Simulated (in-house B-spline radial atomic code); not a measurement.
# Es⁴⁺: a fraction of an electron moved 6p → 5f, part 2 of 2

How does the B3LYP energy of Es⁴⁺ change when part of an electron is moved 6p → 5f?

Calculated with an in-house B-spline radial atomic code; scalar-relativistic (X2C) B3LYP, spin-polarised. How does the B3LYP energy of Es⁴⁺ change when part of an electron is moved 6p → 5f? The steps go on from the part before.

**7. 0.625 electron moved 6p → 5f**

Input settings:

```ini
Z = 99
electrons = 95.0
configuration = [Xe] 4f14 5d10 5f9.625 6s2 6p5.375
hamiltonian = x2c
method = b3lyp
spin_polarised = True
nucleus = fermi
rms_radius = 5.850476623640732
mass_number = 252
atomic_mass = 252.082979173
speed_of_light = 137.035999084
```

Main fields:

```text
{
  "status": "converged",
  "scf [iteration, energy, orbital gradient]": [
    [1, -33808.6263041, 1.95],
    [2, -33824.2632401, 0.815],
    [3, -33837.0723842, 0.192],
    [4, -33837.7597686, 0.054],
    [5, -33837.8272777, 0.0297],
    [6, -33837.8390685, 0.0043],
    [7, -33837.8391693, 0.00229],
    [8, -33837.8393574, 0.000304],
    [9, -33837.83936, 9.32e-06],
    [10, -33837.83936, 7.13e-07]
  ],
  "energy [hartree]": {"total": -33837.83936, "kinetic": 43313.6251616, "nuclear": -88978.3111641, "coulomb": 12384.8037889, "exact_exchange": -109.480084008, "xc": -448.477062302},
  "orbitals [hartree, bohr; first row names the columns]": [
    ["name", "occ", "eps", "<r>"],
    ["1s up", 1.0, -5091.3733, 0.011208],
    ["1s down", 1.0, -5091.3718, 0.011208],
    ["2s up", 1.0, -982.02976, 0.050028],
    ["2s down", 1.0, -982.02803, 0.050028],
    ["2p up", 3.0, -801.95232, 0.047749],
    ["2p down", 3.0, -801.95001, 0.047749],
    ["3s up", 1.0, -255.64657, 0.13142],
    ["3s down", 1.0, -255.61749, 0.13142],
    ["3p up", 3.0, -206.17683, 0.13673],
    ["3p down", 3.0, -206.14497, 0.13672],
    ["3d up", 5.0, -164.36114, 0.12613],
    ["3d down", 5.0, -164.33252, 0.12612],
    ["4s up", 1.0, -69.430596, 0.28391],
    ["4s down", 1.0, -69.411248, 0.28394],
    ["4p up", 3.0, -53.168511, 0.30731],
    ["4p down", 3.0, -53.151519, 0.30731],
    ["4d up", 5.0, -37.384244, 0.31961],
    ["4d down", 5.0, -37.365505, 0.31956],
    ["5s up", 1.0, -17.346585, 0.57975],
    ["5s down", 1.0, -17.254221, 0.57869],
    ["5p up", 3.0, -12.102303, 0.65256],
    ["5p down", 3.0, -11.984104, 0.65114],
    ["4f up", 7.0, -21.845881, 0.3102],
    ["4f down", 7.0, -21.812297, 0.3102],
    ["5d up", 5.0, -6.7324808, 0.75795],
    ["5d down", 5.0, -6.5815912, 0.75604],
    ["5f up", 7.0, -1.9147478, 1.0552],
    ["5f down", 2.625, -1.6936204, 1.0794],
    ["6s up", 1.0, -3.8657947, 1.2537],
    ["6s down", 1.0, -3.7418296, 1.2613],
    ["6p up", 3.0, -2.5356724, 1.5216],
    ["6p down", 2.375, -2.4250602, 1.5432]
  ],
  "sum_r [bohr^k]": {"-1": 955.521, "1": 46.30818, "2": 44.6501},
  "energy_minus_base [hartree]": 0.463920982
}
```

Wall time 0.25 s (1 thread, shared host).

**8. 0.75 electron moved 6p → 5f**

The settings differ from step 7 so:

```diff
@@ -2,3 +2,3 @@
 electrons = 95.0
-configuration = [Xe] 4f14 5d10 5f9.625 6s2 6p5.375
+configuration = [Xe] 4f14 5d10 5f9.75 6s2 6p5.25
 hamiltonian = x2c
```

Main fields:

```text
{
  "status": "converged",
  "scf [iteration, energy, orbital gradient]": [
    [1, -33808.3734978, 1.95],
    [2, -33824.0009922, 0.819],
    [3, -33836.9750855, 0.194],
    [4, -33837.6676541, 0.0543],
    [5, -33837.7359582, 0.0301],
    [6, -33837.747917, 0.00427],
    [7, -33837.7480087, 0.00231],
    [8, -33837.748199, 0.000312],
    [9, -33837.7482017, 9.35e-06],
    [10, -33837.7482017, 7.28e-07]
  ],
  "energy [hartree]": {"total": -33837.7482017, "kinetic": 43313.4080071, "nuclear": -88979.3123244, "coulomb": 12386.1276054, "exact_exchange": -109.476566965, "xc": -448.49492279},
  "orbitals [hartree, bohr; first row names the columns]": [
    ["name", "occ", "eps", "<r>"],
    ["1s up", 1.0, -5091.3627, 0.011208],
    ["1s down", 1.0, -5091.3609, 0.011208],
    ["2s up", 1.0, -982.01617, 0.050028],
    ["2s down", 1.0, -982.01433, 0.050028],
    ["2p up", 3.0, -801.93893, 0.047749],
    ["2p down", 3.0, -801.93638, 0.047749],
    ["3s up", 1.0, -255.63002, 0.13142],
    ["3s down", 1.0, -255.60165, 0.13142],
    ["3p up", 3.0, -206.16025, 0.13673],
    ["3p down", 3.0, -206.12915, 0.13672],
    ["3d up", 5.0, -164.34466, 0.12613],
    ["3d down", 5.0, -164.31679, 0.12612],
    ["4s up", 1.0, -69.414476, 0.28391],
    ["4s down", 1.0, -69.395348, 0.28394],
    ["4p up", 3.0, -53.152516, 0.30731],
    ["4p down", 3.0, -53.135639, 0.30731],
    ["4d up", 5.0, -37.368226, 0.31961],
    ["4d down", 5.0, -37.349746, 0.31956],
    ["5s up", 1.0, -17.330086, 0.57977],
    ["5s down", 1.0, -17.239778, 0.57874],
    ["5p up", 3.0, -12.086178, 0.65263],
    ["5p down", 3.0, -11.970885, 0.65125],
    ["4f up", 7.0, -21.829434, 0.3102],
    ["4f down", 7.0, -21.796637, 0.3102],
    ["5d up", 5.0, -6.7175636, 0.75823],
    ["5d down", 5.0, -6.5704505, 0.75625],
    ["5f up", 7.0, -1.9042385, 1.0578],
    ["5f down", 2.75, -1.6876259, 1.0809],
    ["6s up", 1.0, -3.8592215, 1.2548],
    ["6s down", 1.0, -3.7323884, 1.2619],
    ["6p up", 3.0, -2.5320024, 1.5231],
    ["6p down", 2.25, -2.4147191, 1.545]
  ],
  "sum_r [bohr^k]": {"-1": 955.5311, "1": 46.28562, "2": 44.59354},
  "energy_minus_base [hartree]": 0.55507923
}
```

Run time: 0.24 s. Hardware: 1 thread, shared host.

**9. 0.875 electron moved 6p → 5f**

The settings differ from step 8 so:

```diff
@@ -2,3 +2,3 @@
 electrons = 95.0
-configuration = [Xe] 4f14 5d10 5f9.75 6s2 6p5.25
+configuration = [Xe] 4f14 5d10 5f9.875 6s2 6p5.125
 hamiltonian = x2c
```

Main fields:

```text
{
  "status": "converged",
  "scf [iteration, energy, orbital gradient]": [
    [1, -33808.1209028, 1.95],
    [2, -33823.7389098, 0.822],
    [3, -33836.8782654, 0.195],
    [4, -33837.5760549, 0.0547],
    [5, -33837.6451781, 0.0305],
    [6, -33837.657309, 0.00425],
    [7, -33837.657392, 0.00232],
    [8, -33837.6575842, 0.000319],
    [9, -33837.6575872, 9.37e-06],
    [10, -33837.6575872, 7.54e-07]
  ],
  "energy [hartree]": {"total": -33837.6575872, "kinetic": 43313.19222, "nuclear": -88980.307686, "coulomb": 12387.4448656, "exact_exchange": -109.474076734, "xc": -448.512910131},
  "orbitals [hartree, bohr; first row names the columns]": [
    ["name", "occ", "eps", "<r>"],
    ["1s up", 1.0, -5091.3521, 0.011208],
    ["1s down", 1.0, -5091.35, 0.011208],
    ["2s up", 1.0, -982.00266, 0.050028],
    ["2s down", 1.0, -982.00071, 0.050028],
    ["2p up", 3.0, -801.92561, 0.047749],
    ["2p down", 3.0, -801.92284, 0.047749],
    ["3s up", 1.0, -255.61356, 0.13142],
    ["3s down", 1.0, -255.58591, 0.13142],
    ["3p up", 3.0, -206.14378, 0.13673],
    ["3p down", 3.0, -206.11343, 0.13672],
    ["3d up", 5.0, -164.32829, 0.12613],
    ["3d down", 5.0, -164.30115, 0.12612],
    ["4s up", 1.0, -69.398446, 0.28392],
    ["4s down", 1.0, -69.379539, 0.28394],
    ["4p up", 3.0, -53.13661, 0.30731],
    ["4p down", 3.0, -53.119848, 0.30731],
    ["4d up", 5.0, -37.352297, 0.31961],
    ["4d down", 5.0, -37.334075, 0.31956],
    ["5s up", 1.0, -17.313666, 0.57979],
    ["5s down", 1.0, -17.225402, 0.5788],
    ["5p up", 3.0, -12.070124, 0.6527],
    ["5p down", 3.0, -11.957724, 0.65136],
    ["4f up", 7.0, -21.813079, 0.3102],
    ["4f down", 7.0, -21.781065, 0.31021],
    ["5d up", 5.0, -6.7027072, 0.7585],
    ["5d down", 5.0, -6.5593569, 0.75646],
    ["5f up", 7.0, -1.8937899, 1.0603],
    ["5f down", 2.875, -1.6816646, 1.0825],
    ["6s up", 1.0, -3.8526688, 1.2559],
    ["6s down", 1.0, -3.7229781, 1.2624],
    ["6p up", 3.0, -2.5283438, 1.5247],
    ["6p down", 2.125, -2.4044056, 1.5469]
  ],
  "sum_r [bohr^k]": {"-1": 955.5411, "1": 46.26311, "2": 44.53704},
  "energy_minus_base [hartree]": 0.645693788
}
```

Run time: 0.24 s. Hardware: 1 thread, shared host.

**10. 1 electron moved 6p → 5f**

The settings differ from step 9 so:

```diff
@@ -2,3 +2,3 @@
 electrons = 95.0
-configuration = [Xe] 4f14 5d10 5f9.875 6s2 6p5.125
+configuration = [Xe] 4f14 5d10 5f10 6s2 6p5
 hamiltonian = x2c
```

Main fields:

```text
{
  "status": "converged",
  "scf [iteration, energy, orbital gradient]": [
    [1, -33807.86852, 1.95],
    [2, -33823.4770049, 0.826],
    [3, -33836.7819198, 0.196],
    [4, -33837.4849706, 0.0551],
    [5, -33837.554938, 0.0308],
    [6, -33837.5672452, 0.00423],
    [7, -33837.56732, 0.00234],
    [8, -33837.5675138, 0.000328],
    [9, -33837.567517, 9.37e-06],
    [10, -33837.567517, 7.62e-07]
  ],
  "energy [hartree]": {"total": -33837.567517, "kinetic": 43312.9777963, "nuclear": -88981.2972355, "coulomb": 12388.7555531, "exact_exchange": -109.47260903, "xc": -448.531021941},
  "orbitals [hartree, bohr; first row names the columns]": [
    ["name", "occ", "eps", "<r>"],
    ["1s up", 1.0, -5091.3416, 0.011208],
    ["1s down", 1.0, -5091.3392, 0.011208],
    ["2s up", 1.0, -981.98924, 0.050028],
    ["2s down", 1.0, -981.98717, 0.050028],
    ["2p up", 3.0, -801.91238, 0.047749],
    ["2p down", 3.0, -801.90938, 0.047749],
    ["3s up", 1.0, -255.5972, 0.13142],
    ["3s down", 1.0, -255.57026, 0.13142],
    ["3p up", 3.0, -206.1274, 0.13673],
    ["3p down", 3.0, -206.0978, 0.13672],
    ["3d up", 5.0, -164.31202, 0.12613],
    ["3d down", 5.0, -164.28561, 0.12612],
    ["4s up", 1.0, -69.382507, 0.28392],
    ["4s down", 1.0, -69.363819, 0.28394],
    ["4p up", 3.0, -53.120793, 0.30731],
    ["4p down", 3.0, -53.104146, 0.30731],
    ["4d up", 5.0, -37.336456, 0.31961],
    ["4d down", 5.0, -37.318492, 0.31956],
    ["5s up", 1.0, -17.297323, 0.57981],
    ["5s down", 1.0, -17.211094, 0.57886],
    ["5p up", 3.0, -12.054141, 0.65277],
    ["5p down", 3.0, -11.944621, 0.65147],
    ["4f up", 7.0, -21.796814, 0.31021],
    ["4f down", 7.0, -21.765581, 0.31021],
    ["5d up", 5.0, -6.687912, 0.75878],
    ["5d down", 5.0, -6.5483109, 0.75667],
    ["5f up", 7.0, -1.8834024, 1.0629],
    ["5f down", 3.0, -1.6757369, 1.084],
    ["6s up", 1.0, -3.8461369, 1.257],
    ["6s down", 1.0, -3.713599, 1.2629],
    ["6p up", 3.0, -2.5246965, 1.5263],
    ["6p down", 2.0, -2.3941202, 1.5487]
  ],
  "sum_r [bohr^k]": {"-1": 955.5511, "1": 46.24067, "2": 44.48062},
  "energy_minus_base [hartree]": 0.735763963
}
```

It took 0.25 s on 1 thread, shared host.

**11. The energy along the path**

This closing draws on all 2 parts.

| fraction | energy change (eV) | less the straight line (eV) | level 5f down (eV) | level 6p down (eV) | sum of <r²> (bohr²) |
| --- | --- | --- | --- | --- | --- |
| 0 | 0.0000 | 0.0000 | -46.914 | -67.407 | 44.934 |
| 0.125 | 2.5542 | 0.0516 | -46.747 | -67.122 | 44.877 |
| 0.25 | 5.0937 | 0.0884 | -46.580 | -66.838 | 44.820 |
| 0.375 | 7.6185 | 0.1106 | -46.415 | -66.554 | 44.763 |
| 0.5 | 10.1286 | 0.1180 | -46.250 | -66.271 | 44.707 |
| 0.625 | 12.6239 | 0.1107 | -46.086 | -65.989 | 44.650 |
| 0.75 | 15.1045 | 0.0886 | -45.923 | -65.708 | 44.594 |
| 0.875 | 17.5702 | 0.0517 | -45.760 | -65.427 | 44.537 |
| 1 | 20.0212 | 0.0000 | -45.599 | -65.147 | 44.481 |

**Reading.** From fraction 0 to 1 the energy changes by 20.021 eV. It bulges over the straight line by up to 0.12 eV (at 0.5). Slater's transition state, the slope from the orbital energies at fraction 0.5 (Janak's theorem), gives 20.022 eV for the whole step. Here exact exchange is taken at spherical fractional occupations, which leaves self-interaction in open p, d and f shells; that spoils the energies somewhat, at whole numbers too.
